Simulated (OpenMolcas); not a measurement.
**Fe³⁺ among point charges: CASSCF and CASPT2 levels and susceptibility**

Aim: the splitting of the states of Fe³⁺ in the field of 6 point charges, its lowest levels with spin-orbit coupling and its magnetic susceptibility.

Method: state-averaged CASSCF and CASPT2, spin-orbit coupling by RASSI with atomic mean-field integrals. Code: OpenMolcas 26.06.

## (1) What is computed

* Species: Fe³⁺ (iron, Z = 26, 23 electrons)
* Basis: ANO-RCC-VDZP [5s4p2d1f], 34 functions
* Scalar Hamiltonian: DKH2, point nucleus
* Inactive shells: 1s 2s 2p 3s 3p
* Active space: 5 electrons in 5 orbitals (3d)
* Some configurations of this space: 3d5
* Orbitals: optimised for each spin and parity, averaged over all roots

The outer shells:

3d5
```
3d [↑ ][↑ ][↑ ][↑ ][↑ ]
```

The ion sits among 6 point charges of -0.8 e arranged as a tetragonal octahedron (D4h), 1.73 Å from the ion, with the axial distance 1.505 Å.

Each step is its own input file, run in one work folder so that later steps find the files of earlier ones. Labels, J, g values, rates, χT and fits are worked out afterwards by a script from the matrices that RASSI stores. The input lists half of the charges; inversion (Group=XYZ) makes the rest.

## (2) One- and two-electron integrals

The input, a.inp:

```
&GATEWAY
Coord
1

Fe 0.0 0.0 0.0
Basis=ANO-RCC-VDZP
Group=XYZ
NoMove
AngMom=0.0 0.0 0.0
AMFI
XField
3 Angstrom 0
1.730000 0.000000 0.000000 -0.800000
0.000000 1.730000 0.000000 -0.800000
0.000000 0.000000 1.505100 -0.800000
&SEWARD
```

The run is started by

```
OMP_NUM_THREADS=1 MOLCAS_MEM=1689 MOLCAS_PROJECT=a pymolcas a.inp > a.log
```

Standard output:

```text
Basis set label: FE.ANO-RCC...5S4P2D1F.

      Electronic valence basis set:
      ------------------
      Associated Effective Charge  26.000000 au
      Associated Actual Charge     26.000000 au
      Nuclear Model: Point charge

      Shell  nPrim  nBasis  Cartesian Spherical Contaminant
         s      21       5        X
         p      15       4        X
         d      10       2                 X
         f       6       1                 X
                  Relativistic Douglas-Kroll-Hess integrals:
                    - DKH order of Hamiltonian: 2
                    - DKH order of Properties : 0
                  Atomic mean-field integrals
```

## (3) Reference wave functions, sextets of even parity, 1 root

The input, a.inp:

```
&RASSCF
FileOrb=start.orb
Symmetry=1
Spin=6
nActEl=5 0 0
Inactive=3 6
Ras2=5 0
CIRoot=1 1 1
SDav=1
CIMx=300
Iter=120 100
PrWF=0.3
OrbListing=Nothing
MaxOrb=0
>>> COPY $Project.JobIph JOB001
```

start.orb holds the contracted functions of the basis, ordered by shell, or the orbitals of the step before.

Standard output, shortened:

```text
[...]
      Number of active orbitals                  5
[...]
      Spin quantum number                      2.5
[...]
      Active orbitals                            5   0
[...]
      Number of CSFs                             1
      Number of root(s) required                 1
[...]
      Convergence after  8 iterations
[...]
      Natural orbitals and occupation numbers for root  1
      sym 1:   1.000000   1.000000   1.000000   1.000000   1.000000
::    RASSCF root number  1 Total energy:  -1274.10626375
```

## (4) CASSCF: quartets of even parity, 24 roots

The input, a.inp:

```
&RASSCF
FileOrb=start.orb
Symmetry=1
Spin=4
nActEl=5 0 0
Inactive=3 6
Ras2=5 0
CIRoot=24 24 1
SDav=24
CIMx=300
Iter=120 100
PrWF=0.3
OrbListing=Nothing
MaxOrb=0
>>> COPY $Project.JobIph JOB002
```

Standard output, shortened:

```text
[...]
      Number of active orbitals                  5
[...]
      Spin quantum number                      1.5
[...]
      Active orbitals                            5   0
[...]
      Number of CSFs                            24
      Number of root(s) required                24
[...]
      Convergence after  7 iterations
[...]
      Natural orbitals and occupation numbers for root  1
      sym 1:   1.006891   1.052164   0.285979   1.709822   0.945144
      Natural orbitals and occupation numbers for root  2
      sym 1:   0.945144   1.709822   0.285979   1.052164   1.006891
      Natural orbitals and occupation numbers for root  3
      sym 1:   1.628892   1.000000   1.000000   1.000000   0.371108
::    RASSCF root number  1 Total energy:  -1273.94463781
::    RASSCF root number  2 Total energy:  -1273.94463781
::    RASSCF root number  3 Total energy:  -1273.94160804
[...]
::    RASSCF root number 21 Total energy:  -1273.82017075
::    RASSCF root number 22 Total energy:  -1273.82017075
::    RASSCF root number 23 Total energy:  -1273.81559496
::    RASSCF root number 24 Total energy:  -1273.81157305
```

## (5) CASSCF: doublets of even parity, 75 roots

The input, a.inp:

```
&RASSCF
FileOrb=start.orb
Symmetry=1
Spin=2
nActEl=5 0 0
Inactive=3 6
Ras2=5 0
CIRoot=75 75 1
SDav=75
CIMx=300
Iter=120 100
PrWF=0.3
OrbListing=Nothing
MaxOrb=0
>>> COPY $Project.JobIph JOB003
```

The run is started by

```
OMP_NUM_THREADS=1 MOLCAS_MEM=1689 MOLCAS_PROJECT=a pymolcas a.inp > a.log
```

Standard output, shortened:

```text
[...]
      Number of active orbitals                  5
[...]
      Spin quantum number                      0.5
[...]
      Active orbitals                            5   0
[...]
      Number of CSFs                            75
      Number of root(s) required                75
[...]
      Convergence after  7 iterations
[...]
      Natural orbitals and occupation numbers for root  1
      sym 1:   1.494165   1.411634   1.149968   0.356676   0.587557
      Natural orbitals and occupation numbers for root  2
      sym 1:   1.494165   1.411634   1.149968   0.356676   0.587557
      Natural orbitals and occupation numbers for root  3
      sym 1:   1.430782   1.430782   1.095818   0.414851   0.627766
::    RASSCF root number  1 Total energy:  -1273.87440401
::    RASSCF root number  2 Total energy:  -1273.87440401
::    RASSCF root number  3 Total energy:  -1273.87224202
[...]
::    RASSCF root number 27 Total energy:  -1273.81717926
::    RASSCF root number 28 Total energy:  -1273.81269219
::    RASSCF root number 29 Total energy:  -1273.81269219
::    RASSCF root number 30 Total energy:  -1273.81097313
```

## (6) State interaction with spin-orbit coupling

The input, a.inp:

```
&RASSI
NrOfJobIphs=3 1 24 75
1
1 2 3 4 5 6 7 8 9 10 11 12 13 14 15 16 17 18 19 20 21 22 23 24
1 2 3 4 5 6 7 8 9 10 11 12 13 14 15 16 17 18 19 20 21 22 23 24 25 26 27
28 29 30 31 32 33 34 35 36 37 38 39 40 41 42 43 44 45 46 47 48 49 50 51
52 53 54 55 56 57 58 59 60 61 62 63 64 65 66 67 68 69 70 71 72 73 74 75
IphNames
JOB001
JOB002
JOB003
EJob
SpinOrbit
DIPRint=1.0
SOCoupling=1000.0
Subsets=2
Property=9
'ANGMOM' 1 'ANGMOM' 2 'ANGMOM' 3 'MLTPL  1' 1 'MLTPL  1' 2 'MLTPL  1' 3
'AMFI' 1 'AMFI' 2 'AMFI' 3
SOProperty=3
'ANGMOM' 1 'ANGMOM' 2 'ANGMOM' 3
```

Standard output:

```text
SPIN-FREE ENERGIES:
  (Shifted by EMIN (a.u.) =      -1274.1062637492)

 SF State       Relative EMIN(au)   Rel lowest level(eV)    D:o, cm**(-1)      L_eff

     1             0.0000000000        0.0000000000              0.0000         0.0
     2             0.1616259434        4.3980659745          35472.7944         3.6
     3             0.1616259434        4.3980659745          35472.7944         3.6
     4             0.1646557109        4.4805101467          36137.7515         3.7
     5             0.1658283856        4.5124202519          36395.1238         4.0
     6             0.1684091872        4.5826474396          36961.5443         4.0
     7             0.1684091872        4.5826474396          36961.5443         4.0
     8             0.1686743178        4.5898620104          37019.7337         4.0
     9             0.1691671976        4.6032739550          37127.9083         4.0
    10             0.1703302192        4.6349213833          37383.1621         4.0
    11             0.1987375390        5.4079239363          43617.8481         2.0
    12             0.1987375390        5.4079239363          43617.8481         2.0
    13             0.1995842651        5.4309645252          43803.6830         1.6
    14             0.2050415135        5.5794638194          45001.4106         2.1
    15             0.2097202513        5.7067787623          46028.2748         2.0
    16             0.2106064844        5.7308943936          46222.7805         2.0
    17             0.2139051843        5.8206565889          46946.7615         1.9
    18             0.2139051843        5.8206565889          46946.7615         1.9
    26             0.2318597370        6.3092248579          50887.3303         5.7
    27             0.2318597370        6.3092248579          50887.3303         5.7
    28             0.2340217250        6.3680555484          51361.8318         5.7
    29             0.2358670033        6.4182681291          51766.8236         5.7
    30             0.2368792318        6.4458122694          51988.9821         5.8
    31             0.2368792318        6.4458122694          51988.9821         5.8
    32             0.2378832789        6.4731337841          52209.3449         5.9
    33             0.2378832789        6.4731337841          52209.3449         5.9
    34             0.2381248126        6.4797062512          52262.3555         5.9
    35             0.2390641027        6.5052656353          52468.5058         6.0
    36             0.2392320676        6.5098361931          52505.3698         5.9
    37             0.2398521127        6.5267084813          52641.4540         6.0
    38             0.2413544280        6.5675885615          52971.1741         6.0
    39             0.2602291511        7.0811959440          57113.6970         3.1
    40             0.2602291511        7.0811959440          57113.6970         3.1
    41             0.2654708797        7.2238306439          58264.1235         2.9
    42             0.2684438897        7.3047303678          58916.6237         2.7
    43             0.2701586422        7.3513911604          59292.9684         2.6
    44             0.2745757232        7.4715860567          60262.4056         3.3
    45             0.2775565799        7.5526993020          60916.6281         3.3
    46             0.2775565799        7.5526993020          60916.6281         3.3
    47             0.2787824004        7.5860555766          61185.6646         3.5
Eigenvalues of complex Hamiltonian:
   -----------------------------------
  (Shifted by EMIN (a.u.) =      -1274.1062637492)

 SO State       Relative EMIN(au)   Rel lowest level(eV)    D:o, cm**(-1)     J-value

     1            -0.0001319952        0.0000000000              0.0000         1.2
     2            -0.0001319952        0.0000000000              0.0000         1.2
     3            -0.0001311631        0.0000226437              0.1826         2.1
     4            -0.0001311631        0.0000226437              0.1826         2.1
     5            -0.0001307440        0.0000340480              0.2746         2.5
     6            -0.0001307440        0.0000340480              0.2746         2.5
     7             0.1610998638        4.3873423913          35386.3028         3.6
     8             0.1610998638        4.3873423913          35386.3028         3.6
     9             0.1612787009        4.3922087971          35425.5530         3.9
    10             0.1612787009        4.3922087971          35425.5530         3.9
    11             0.1615454439        4.3994672429          35484.0963         3.9
    12             0.1615454439        4.3994672429          35484.0963         3.9
    13             0.1618718973        4.4083504938          35555.7446         3.7
    14             0.1618718973        4.4083504938          35555.7446         3.7
    15             0.1644461133        4.4783984792          36120.7197         1.8
    16             0.1644461133        4.4783984792          36120.7197         1.8
    17             0.1645207275        4.4804288355          36137.0956         2.2
    18             0.1645207275        4.4804288355          36137.0956         2.2
    19             0.1656052469        4.5099401093          36375.1201         3.5
    20             0.1656052469        4.5099401093          36375.1201         3.5
    21             0.1656147303        4.5101981664          36377.2015         3.5
    22             0.1656147303        4.5101981664          36377.2015         3.5
    23             0.1682087090        4.5807839226          36946.5140         2.8
    24             0.1682087090        4.5807839226          36946.5140         2.8
    25             0.1682896383        4.5829861230          36964.2759         3.1
    26             0.1682896383        4.5829861230          36964.2759         3.1
    27             0.1683074838        4.5834717226          36968.1926         3.6
    28             0.1683074838        4.5834717226          36968.1926         3.6
    29             0.1683101159        4.5835433454          36968.7702         3.5
    30             0.1683101159        4.5835433454          36968.7702         3.5
    31             0.1685717275        4.5906621591          37026.1873         4.2
    32             0.1685717275        4.5906621591          37026.1873         4.2
    33             0.1685930235        4.5912416537          37030.8613         3.7
    34             0.1685930235        4.5912416537          37030.8613         3.7
    35             0.1689987098        4.6022809407          37119.8991         2.1
    36             0.1689987098        4.6022809407          37119.8991         2.1
    37             0.1690614221        4.6039874287          37133.6629         2.5
    38             0.1690614221        4.6039874287          37133.6629         2.5
    39             0.1701751663        4.6342939529          37378.1015         4.3
    40             0.1701751663        4.6342939529          37378.1015         4.3
    41             0.1702136525        4.6353412142          37386.5482         4.1
Weights of the five most important spin-orbit-free states for each spin-orbit state.

 SO State  Total energy (au)           Spin-free states, spin, and weights
 -------------------------------------------------------------------------------------------------------
    1        -0.000132       1 2.5  0.9993   12 1.5  0.0002   11 1.5  0.0002    3 1.5  0.0001    2 1.5  0.0001
    2        -0.000132       1 2.5  0.9993   11 1.5  0.0002   12 1.5  0.0002    3 1.5  0.0001    2 1.5  0.0001
    3        -0.000131       1 2.5  0.9993   13 1.5  0.0002   12 1.5  0.0001   11 1.5  0.0001    2 1.5  0.0001
    4        -0.000131       1 2.5  0.9993   13 1.5  0.0002   11 1.5  0.0001   12 1.5  0.0001    3 1.5  0.0001
    5        -0.000131       1 2.5  0.9993   13 1.5  0.0003    4 1.5  0.0001   12 1.5  0.0001   11 1.5  0.0001
    6        -0.000131       1 2.5  0.9993   13 1.5  0.0003    4 1.5  0.0001   11 1.5  0.0001   12 1.5  0.0001
    7         0.161100       3 1.5  0.4984    2 1.5  0.4984    5 1.5  0.0005   14 1.5  0.0004   41 0.5  0.0004
    8         0.161100       3 1.5  0.4984    2 1.5  0.4984    5 1.5  0.0005   14 1.5  0.0004   41 0.5  0.0004
    9         0.161279       2 1.5  0.4981    3 1.5  0.4981   14 1.5  0.0007   15 1.5  0.0004   40 0.5  0.0004
   10         0.161279       3 1.5  0.4981    2 1.5  0.4981   14 1.5  0.0007   15 1.5  0.0004   40 0.5  0.0004
   11         0.161545       2 1.5  0.4985    3 1.5  0.4985   14 1.5  0.0005   15 1.5  0.0003   40 0.5  0.0003
   12         0.161545       2 1.5  0.4985    3 1.5  0.4985   14 1.5  0.0005   15 1.5  0.0003   39 0.5  0.0003
```

Time for these steps: 21 s (1 thread, shared host).

Spin-free states, with their symmetry labels:

```
state  degeneracy  E (cm-1)  free-ion L (%)
  6A1           1         0         S (100)
   4E           2     35473          G (81)
  4A2           1     36138          G (87)
  4B2           1     36395          G (96)
   4E           2     36962          G (99)
  4B1           1     37020          G (99)
  4A1           1     37128         G (100)
  4A1           1     37383         G (100)
   4E           2     43618          P (56)
  4A2           1     43804          P (87)
  4B2           1     45001          D (92)
  4B1           1     46028          D (97)
  4A1           1     46223         D (100)
   4E           2     46947          D (70)
   2E           2     50887          I (82)
  2B2           1     51362          I (85)
  2B1           1     51767          I (89)
   2E           2     51989          I (90)
   2E           2     52209          I (93)
  2A2           1     52262          I (94)
  2A1           1     52469          I (97)
  2B2           1     52505          I (97)
  2B1           1     52641          I (99)
  2A1           1     52971         I (100)
```

With spin-orbit coupling:

```csv
E (cm-1),Degeneracy,Label,2S+1,g
0.0,2,E3/2,6,0.00 0.00 10.01
0.2,2,E3/2,6,0.00 0.00 6.01
0.3,2,E1/2,6,2.00 6.01 6.01
35386,2,E3/2,4,0.31 0.31 7.81
35426,2,E3/2,4,0.46 0.46 3.80
35484,2,E1/2,4,0.15 0.74 0.74
35556,2,E1/2,4,0.69 0.69 4.17
36121,2,E3/2,4,0.01 0.01 5.73
36137,2,E1/2,4,1.90 3.91 3.91
36375,2,E3/2,4,2.33 3.18 3.18
36377,2,E1/2,4,0.02 0.02 7.04
36947,2,E3/2,4,1.14 2.30 2.30
36964,2,E1/2,4,1.58 1.58 10.72
36968,2,E3/2,4,2.86 3.65 3.65
36969,2,E1/2,4,1.86 1.86 6.67
37026,2,E3/2,4,1.53 4.68 4.68
37031,2,E1/2,4,0.02 0.02 4.97
37120,2,E3/2,4,0.00 0.00 6.20
37134,2,E1/2,4,2.06 4.24 4.24
37378,2,E1/2,4,1.98 3.92 3.92
37387,2,E3/2,4,0.00 0.00 5.95
43074,2,E3/2,4,0.75 0.75 7.56
43284,2,E3/2,4,0.70 0.70 3.83
43460,2,E1/2,4,1.01 1.90 1.90
```

The table of states holds 24 of 76 computed; the rest, higher up, is left out. Principal g values are given for doublets only; a zero marks a field direction without first-order Zeeman splitting.

Powder χT (cm³ K/mol): 4.38 at 2 K, 4.39 at 5 K, 4.39 at 10 K, 4.39 at 20 K, 4.39 at 50 K, 4.39 at 100 K, 4.39 at 150 K, 4.39 at 200 K, 4.39 at 250 K, 4.39 at 300 K.

(Continued in part 2 of 2.)

Time and hardware: of two timed runs behind this, the shorter needed 6.3 s of wall time and the longer 21 s, on one thread (processor not recorded).
